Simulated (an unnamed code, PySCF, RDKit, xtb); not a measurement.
# C3H6F2O3S: ranking a sample of isomers, part 2 of 3

Which of a sample of isomers of C3H6F2O3S is the most stable in the gas at 298.15 K, and what are its properties? The sample is small against all isomers, and the most stable one of this formula need not be in it.

xtb, the unnamed code and PySCF; isolated molecules.

### 6 The relaxed candidates

```csv
label,spin,r2SCAN-D4/def2-SVP (kcal/mol),"PBE0-D3(BJ)/def2-SVP, relaxed (kcal/mol)",time
c319d,singlet,0.0,0.0,35 s
c286a,singlet,0.7,1.1,49 s
c821a,singlet,3.0,2.3,35 s
c652c,singlet,5.3,6.9,29 s
c525b,singlet,10.2,10.9,32 s
c757b,singlet,17.6,18.2,43 s
```

c319d: Bond lengths: C3–F4 1.346 Å, C3–F5 1.326 Å, C2–O8 1.387 Å, C3–O8 1.377 Å, C1–S9 1.780 Å, C2–S9 1.818 Å, O6–S9 1.464 Å, O7–S9 1.458 Å, C1–H10 1.097 Å, C1–H11 1.097 Å, C1–H12 1.098 Å, C2–H13 1.103 Å, C2–H14 1.099 Å, C3–H15 1.102 Å. Some angles: F4–C3–F5 108.5°, F4–C3–O8 109.4°, F5–C3–O8 106.2°, C2–O8–C3 116.0°, O8–C2–S9 111.9°, C1–S9–C2 103.7°, C1–S9–O6 107.5°, C1–S9–O7 109.5°, C2–S9–O6 106.9°, C2–S9–O7 106.6°.

c286a: Bond lengths: C2–C3 1.514 Å, C3–F4 1.348 Å, C3–F5 1.351 Å, C2–O8 1.420 Å, C1–S9 1.764 Å, O6–S9 1.450 Å, O7–S9 1.452 Å, O8–S9 1.636 Å, C1–H10 1.096 Å, C1–H11 1.098 Å, C1–H12 1.096 Å, C2–H13 1.102 Å, C2–H14 1.099 Å, C3–H15 1.102 Å. Some angles: C2–C3–F4 109.8°, C2–C3–F5 107.7°, F4–C3–F5 108.3°, C3–C2–O8 111.3°, C2–O8–S9 114.9°, C1–S9–O6 110.5°, C1–S9–O7 110.3°, C1–S9–O8 96.7°, O6–S9–O7 119.8°, O6–S9–O8 108.6°.

c821a: Bond lengths: C1–C2 1.519 Å, C2–C3 1.508 Å, C2–F4 1.377 Å, C3–F5 1.372 Å, C1–S9 1.783 Å, O6–S9 1.446 Å, O7–S9 1.449 Å, O8–S9 1.623 Å, O8–H10 0.970 Å, C1–H11 1.099 Å, C1–H12 1.100 Å, C2–H13 1.103 Å, C3–H14 1.101 Å, C3–H15 1.102 Å. Some angles: C1–C2–C3 114.0°, C1–C2–F4 106.4°, C3–C2–F4 109.6°, C2–C1–S9 114.4°, C2–C3–F5 110.5°, C1–S9–O6 108.2°, C1–S9–O7 108.1°, C1–S9–O8 102.9°, O6–S9–O7 122.9°, O6–S9–O8 105.4°.

c652c: Bond lengths: C1–C2 1.501 Å, C2–F4 1.355 Å, C3–F5 1.355 Å, C3–O8 1.396 Å, C2–S9 1.824 Å, O6–S9 1.449 Å, O7–S9 1.443 Å, O8–S9 1.643 Å, C1–H10 1.098 Å, C1–H11 1.099 Å, C1–H12 1.098 Å, C2–H13 1.105 Å, C3–H14 1.100 Å, C3–H15 1.101 Å. Some angles: C1–C2–F4 112.0°, C1–C2–S9 112.2°, F4–C2–S9 107.8°, F5–C3–O8 109.7°, C3–O8–S9 119.4°, C2–S9–O6 108.6°, C2–S9–O7 107.6°, C2–S9–O8 102.8°, O6–S9–O7 123.1°, O6–S9–O8 108.3°.

### 7 Vibrations and thermal terms

The lowest few in one piece go on as finalists (c757b drops out). In this search the thermal terms come from GFN2-xTB at its own nearest minimum. The first, c319d:

Input file start.xyz:

```xyz
15
c319d
C     -0.718508     1.629262    -0.790257
C      0.123943    -0.349648     1.049307
C      1.282432    -1.908196    -0.265664
F      1.674803    -2.686717     0.759673
F      1.045725    -2.682172    -1.316141
O      1.817964     1.132659    -0.339183
O      0.452577     2.223753     1.513024
O      0.082352    -1.309411     0.048306
S      0.562894     1.290181     0.398434
H     -0.757025     0.802525    -1.510783
H     -1.673349     1.764147    -0.267268
H     -0.412869     2.560523    -1.285890
H      0.877495    -0.544661     1.831147
H     -0.867454    -0.268378     1.515734
H      2.077009    -1.177444    -0.487094
```

On the command line:

```console
$ xtb start.xyz --gfn 2 --ohess tight
```

Output, shortened:

```text
[...]
         ::                     SUMMARY                     ::
         :::::::::::::::::::::::::::::::::::::::::::::::::::::
         :: total energy             -34.366717363471 Eh    ::
         :: gradient norm              0.000291810879 Eh/a0 ::
         :: HOMO-LUMO gap              7.451134400534 eV    ::
         ::.................................................::
         :: SCC energy               -34.566848970388 Eh    ::
         :: -> isotropic ES            0.104463316125 Eh    ::
         :: -> anisotropic ES         -0.002847166541 Eh    ::
         :: -> anisotropic XC         -0.013452780058 Eh    ::
         :: -> dispersion             -0.011460499495 Eh    ::
         :: repulsion energy           0.200131606917 Eh    ::
         :: add. restraining           0.000000000000 Eh    ::
         :: total charge              -0.000000000000 e     ::
         :::::::::::::::::::::::::::::::::::::::::::::::::::::
[...]
          | TOTAL ENERGY              -34.366717363471 Eh   |
          | TOTAL ENTHALPY            -34.257398971158 Eh   |
          | TOTAL FREE ENERGY         -34.304871079362 Eh   |
          | GRADIENT NORM               0.000291807086 Eh/α |
[...]
```

### 8 Thermal terms of the finalists

As xtb prints them, at 298.15 K, with its own treatment of low modes:

```csv
label,SMILES,spin,lowest mode (cm⁻¹),zero-point (kcal/mol),G − E (kcal/mol)
c319d,CS(=O)(=O)COC(F)F,singlet,36,61.5,38.8
c286a,CS(=O)(=O)OCC(F)F,singlet,28,61.8,39.0
c821a,O=S(=O)(O)C[C@H](F)CF,singlet,42,62.1,39.8
c652c,C[C@H](F)S(=O)(=O)OCF,singlet,55,62.3,39.7
c525b,CS(=O)(=O)[C@H](F)OCF,singlet,41,61.5,38.6
```

### 9 The final energy

Single points at CCSD(T)/def2-SVP + MP2/def2-TZVPP - MP2/def2-SVP on the refined geometries decide the order.

c319d, CCSD(T)/def2-SVP:

Input file input.yaml:

```yaml
crystal:
  periodic: [false, false, false]
  atoms:
    - symbol: C
      position_ang: [-0.718508, 1.629262, -0.790257]
    - symbol: C
      position_ang: [0.123943, -0.349648, 1.049307]
    - symbol: C
      position_ang: [1.282432, -1.908196, -0.265664]
    - symbol: F
      position_ang: [1.674803, -2.686717, 0.759673]
    - symbol: F
      position_ang: [1.045725, -2.682172, -1.316141]
    - symbol: O
      position_ang: [1.817964, 1.132659, -0.339183]
    - symbol: O
      position_ang: [0.452577, 2.223753, 1.513024]
    - symbol: O
      position_ang: [0.082352, -1.309411, 0.048306]
    - symbol: S
      position_ang: [0.562894, 1.290181, 0.398434]
    - symbol: H
      position_ang: [-0.757025, 0.802525, -1.510783]
    - symbol: H
      position_ang: [-1.673349, 1.764147, -0.267268]
    - symbol: H
      position_ang: [-0.412869, 2.560523, -1.285890]
    - symbol: H
      position_ang: [0.877495, -0.544661, 1.831147]
    - symbol: H
      position_ang: [-0.867454, -0.268378, 1.515734]
    - symbol: H
      position_ang: [2.077009, -1.177444, -0.487094]
basis:
  gaussian: {orbitals: def2-SVP}
correlation: {method: ccsd_t, frozen_orbitals: {F: 1, H: 0, O: 1, S: 5, C: 1}}
```

On the command line:

```console
$ dft run input.yaml --threads 4 --pin off --max-ram 7830MiB --events-out events.jsonl --progress --plain --runs-dir runs
```

Output, shortened:

```text
Warning: RAYON_NUM_THREADS=4 ignored (pool sized by the plan → 4); use --threads N
Functional definition: HF
  name "HF"
[...]
1549 factors; integrals over basis functions are off by at most 1.3e-3 eV
[...]
mean field -25509.15604606 eV, -937.4441939658 hartree, gradient 1.4e-6 eV, S^2 0.000000; 0 other end points of the search recorded, 0 dependent functions left out
13 core orbitals not correlated: weight in the atoms' cores, before any rotation towards them, 1.000 or more for the frozen orbitals, at most 0.000 for the correlated occupied ones
reference -25509.15604606 eV, -937.4441939658 hartree; 28, 28 occupied and 119, 119 virtual orbitals, 1549 factors
second order -40.08565727 eV of doubles, -0.00000000 eV of singles
cycle   1  -40.05428371 eV  change    3.1e-2 eV  update   1.6e-1
[...]
cycle   9  -41.31102149 eV  change   -5.0e-5 eV  update   3.2e-5
perturbative correction -1.14536327 eV, -0.0420913237 hartree
Total energy: -25551.61243082 eV, -939.0044373277 hartree
```

It took 90 s on 4 threads of Arm Neoverse V1, shared host; peak memory 1.9 GiB.

### 10 c319d at MP2/def2-TZVPP

Edit input.yaml of step 9 so:

```diff
@@ -1 +1,4 @@
+basis:
+  gaussian:
+    orbitals: def2-TZVPP
 crystal:
@@ -33,4 +36,4 @@
       position_ang: [2.077009, -1.177444, -0.487094]
-basis:
-  gaussian: {orbitals: def2-SVP}
-correlation: {method: ccsd_t, frozen_orbitals: {F: 1, H: 0, O: 1, S: 5, C: 1}}
+correlation:
+  method: mp2
+  frozen_orbitals: {F: 1, H: 0, O: 1, S: 5, C: 1}
```

On the command line:

```console
$ dft run input.yaml --threads 4 --pin off --max-ram 7830MiB --events-out events.jsonl --progress --plain --runs-dir runs
```

Output, shortened:

```text
Warning: RAYON_NUM_THREADS=4 ignored (pool sized by the plan → 4); use --threads N
[... 2 set-up lines as earlier in the session ...]
[...]
2330 factors; integrals over basis functions are off by at most 1.0e-3 eV
[...]
mean field -25532.48072273 eV, -938.3013600234 hartree, gradient 3.0e-6 eV, S^2 0.000000; 0 other end points of the search recorded, 0 dependent functions left out
13 core orbitals not correlated: weight in the atoms' cores, before any rotation towards them, 1.000 or more for the frozen orbitals, at most 0.000 for the correlated occupied ones
reference -25532.48072273 eV, -938.3013600234 hartree; 28, 28 occupied and 333, 333 virtual orbitals, 2330 factors
second order -51.62772456 eV of doubles, -0.00000000 eV of singles
Total energy: -25584.10844729 eV, -940.1986439065 hartree
```

Run time: 14 s. Hardware: 4 threads of Arm Neoverse V1, shared host; peak memory 1.5 GiB.

### 11 c286a at CCSD(T)/def2-SVP

Input file input.yaml:

```yaml
crystal:
  periodic: [false, false, false]
  atoms:
    - {symbol: C, position_ang: [1.383124, 1.943836, 1.726199]}
    - {symbol: C, position_ang: [-0.987968, 0.065072, -0.732274]}
    - {symbol: C, position_ang: [-0.838260, 0.600435, -2.140354]}
    - {symbol: F, position_ang: [0.300146, 0.130717, -2.687846]}
    - {symbol: F, position_ang: [-1.879987, 0.139909, -2.866967]}
    - {symbol: O, position_ang: [-1.247085, 1.682013, 1.854700]}
    - {symbol: O, position_ang: [-0.270017, 2.964621, -0.069544]}
    - {symbol: O, position_ang: [0.084961, 0.487570, 0.095971]}
    - {symbol: S, position_ang: [-0.174857, 1.888313, 0.900961]}
    - {symbol: H, position_ang: [2.174913, 1.970895, 0.968581]}
    - {symbol: H, position_ang: [1.378068, 2.865771, 2.321679]}
    - {symbol: H, position_ang: [1.465868, 1.061380, 2.371097]}
    - {symbol: H, position_ang: [-1.959126, 0.371539, -0.311533]}
    - {symbol: H, position_ang: [-0.951387, -1.032925, -0.767278]}
    - {symbol: H, position_ang: [-0.822793, 1.701909, -2.178215]}
basis:
  gaussian:
    orbitals: def2-SVP
correlation:
  method: ccsd_t
  frozen_orbitals: {F: 1, H: 0, O: 1, S: 5, C: 1}
```

On the command line:

```console
$ dft run input.yaml --threads 4 --pin off --max-ram 7830MiB --events-out events.jsonl --progress --plain --runs-dir runs
```

Output, shortened:

```text
Warning: RAYON_NUM_THREADS=4 ignored (pool sized by the plan → 4); use --threads N
[... 2 set-up lines as earlier in the session ...]
[...]
1547 factors; integrals over basis functions are off by at most 1.2e-3 eV
[...]
mean field -25509.13149877 eV, -937.4432918694 hartree, gradient 1.4e-6 eV, S^2 0.000000; 0 other end points of the search recorded, 0 dependent functions left out
13 core orbitals not correlated: weight in the atoms' cores, before any rotation towards them, 1.000 or more for the frozen orbitals, at most 0.000 for the correlated occupied ones
reference -25509.13149877 eV, -937.4432918694 hartree; 28, 28 occupied and 119, 119 virtual orbitals, 1547 factors
second order -40.16180726 eV of doubles, -0.00000000 eV of singles
cycle   1  -40.09041898 eV  change    7.1e-2 eV  update   1.6e-1
[...]
cycle   9  -41.35920147 eV  change   -3.4e-5 eV  update   2.7e-5
perturbative correction -1.14731488 eV, -0.0421630442 hartree
Total energy: -25551.63801512 eV, -939.0053775335 hartree
```

Wall time 92 s (4 threads of Arm Neoverse V1, shared host); peak memory 1.9 GiB.

### 12 The ranking

Energies in kcal/mol from c821a; G adds the thermal terms to the CCSD(T)/def2-SVP + MP2/def2-TZVPP - MP2/def2-SVP energy. The columns left of the relaxed level are at the tight-binding geometries.

```csv
label,SMILES,spin,GFN2-xTB,HF/STO-3G,r2SCAN-D4/def2-SVP,PBE0-D3(BJ)/def2-SVP,HF/def2-SVP,MP2/def2-SVP,CCSD(T)/def2-SVP + MP2/def2-TZVPP - MP2/def2-SVP,G,share at equilibrium,T1
c821a,O=S(=O)(O)C[C@H](F)CF,singlet,0.0,0.0,0.0,0.0,0.0,0.0,0.0,0.0,70.0 %,0.014
c286a,CS(=O)(=O)OCC(F)F,singlet,-0.6,-17.0,-2.3,-1.1,-4.1,-0.6,1.4,0.5,30.0 %,0.014
c319d,CS(=O)(=O)COC(F)F,singlet,17.3,-26.7,-3.0,-2.3,-4.6,0.6,6.0,5.0,< 0.1 %,0.015
c652c,C[C@H](F)S(=O)(=O)OCF,singlet,-1.9,-8.9,2.3,4.7,6.6,5.6,8.5,8.3,< 0.1 %,0.015
c525b,CS(=O)(=O)[C@H](F)OCF,singlet,21.6,-19.1,7.2,8.6,7.3,11.9,16.2,15.1,< 0.1 %,0.015
```

Lowest found: c821a, `O=S(=O)(O)C[C@H](F)CF`, a singlet. Bond lengths: C1–C2 1.519 Å, C2–C3 1.508 Å, C2–F4 1.377 Å, C3–F5 1.372 Å, C1–S9 1.783 Å, O6–S9 1.446 Å, O7–S9 1.449 Å, O8–S9 1.623 Å, O8–H10 0.970 Å, C1–H11 1.099 Å, C1–H12 1.100 Å, C2–H13 1.103 Å, C3–H14 1.101 Å, C3–H15 1.102 Å. Some angles: C1–C2–C3 114.0°, C1–C2–F4 106.4°, C3–C2–F4 109.6°, C2–C1–S9 114.4°, C2–C3–F5 110.5°, C1–S9–O6 108.2°, C1–S9–O7 108.1°, C1–S9–O8 102.9°, O6–S9–O7 122.9°, O6–S9–O8 105.4°.

```xyz
15

C     0.7056    0.4482   -0.6562
C    -0.3949   -0.5133   -1.0698
C    -1.7876    0.0404   -0.9005
F    -0.1737   -0.8093   -2.3965
F    -1.8586    1.3210   -1.3867
O     0.5815   -0.4975    1.7863
O     1.9437    1.6045    1.3476
O    -0.5366    1.6363    1.3805
S     0.7964    0.7553    1.0979
H    -0.3125    2.5748    1.2830
H     0.5991    1.4168   -1.1638
H     1.6873    0.0206   -0.9072
H    -0.3123   -1.4450   -0.4848
H    -2.0628    0.0462    0.1655
H    -2.4917   -0.5962   -1.4602
```

### 13 Density, orbitals and dipole (PBE0/def2-SVPD)

Input file input.yaml:

```yaml
crystal:
  periodic: [false, false, false]
  atoms:
    - {symbol: C, position_ang: [0.705556, 0.448154, -0.656217]}
    - {symbol: C, position_ang: [-0.394926, -0.513342, -1.069827]}
    - {symbol: C, position_ang: [-1.787599, 0.040372, -0.900476]}
    - {symbol: F, position_ang: [-0.173652, -0.809286, -2.396542]}
    - {symbol: F, position_ang: [-1.858573, 1.321030, -1.386673]}
    - {symbol: O, position_ang: [0.581452, -0.497484, 1.786341]}
    - {symbol: O, position_ang: [1.943705, 1.604512, 1.347559]}
    - {symbol: O, position_ang: [-0.536613, 1.636277, 1.380522]}
    - {symbol: S, position_ang: [0.796371, 0.755267, 1.097890]}
    - {symbol: H, position_ang: [-0.312507, 2.574826, 1.283015]}
    - {symbol: H, position_ang: [0.599054, 1.416796, -1.163828]}
    - {symbol: H, position_ang: [1.687323, 0.020627, -0.907242]}
    - {symbol: H, position_ang: [-0.312312, -1.444968, -0.484809]}
    - {symbol: H, position_ang: [-2.062766, 0.046154, 0.165543]}
    - {symbol: H, position_ang: [-2.491656, -0.596183, -1.460207]}
basis:
  gaussian: {orbitals: def2-SVPD}
output: {forces: true, orbitals: {seedname: orbitals}}
hamiltonian: {xc: pbe0}
```

On the command line:

```console
$ dft run input.yaml --threads 4 --pin off --max-ram 7830MiB --events-out events.jsonl --progress --plain --runs-dir runs
```

Output, shortened:

```text
Warning: RAYON_NUM_THREADS=4 ignored (pool sized by the plan → 4); use --threads N
[... 2 set-up lines as earlier in the session ...]
[...]
2091 factors; their error is unknown
[...]
mean field -25584.88797198 eV, -940.2272909103 hartree, gradient 2.8e-5 eV, S^2 0.000000; 0 other end points of the search recorded, 0 dependent functions left out
[...]
reference -25584.88801927 eV, -940.2272926481 hartree; 41, 41 occupied and 209, 209 virtual orbitals, 2091 factors
[...]
Atom 10 at     0.599054     1.416796    -1.163828 Å, force     0.023082    -0.022527     0.039930 eV/Å
Atom 11 at     1.687323     0.020627    -0.907242 Å, force    -0.038126     0.013723     0.012067 eV/Å
Atom 12 at    -0.312312    -1.444968    -0.484809 Å, force    -0.033031     0.015196    -0.090393 eV/Å
Atom 13 at    -2.062766     0.046154     0.165543 Å, force    -0.005214     0.036528    -0.071551 eV/Å
Atom 14 at    -2.491656    -0.596183    -1.460207 Å, force     0.016203     0.098305     0.033536 eV/Å
Dipole moment:    -0.311139     0.120143    -0.264972 e Å
```

Wall time 13 s (4 threads of Arm Neoverse V1, shared host); peak memory 1.1 GiB.

[end of part 2 of 3]
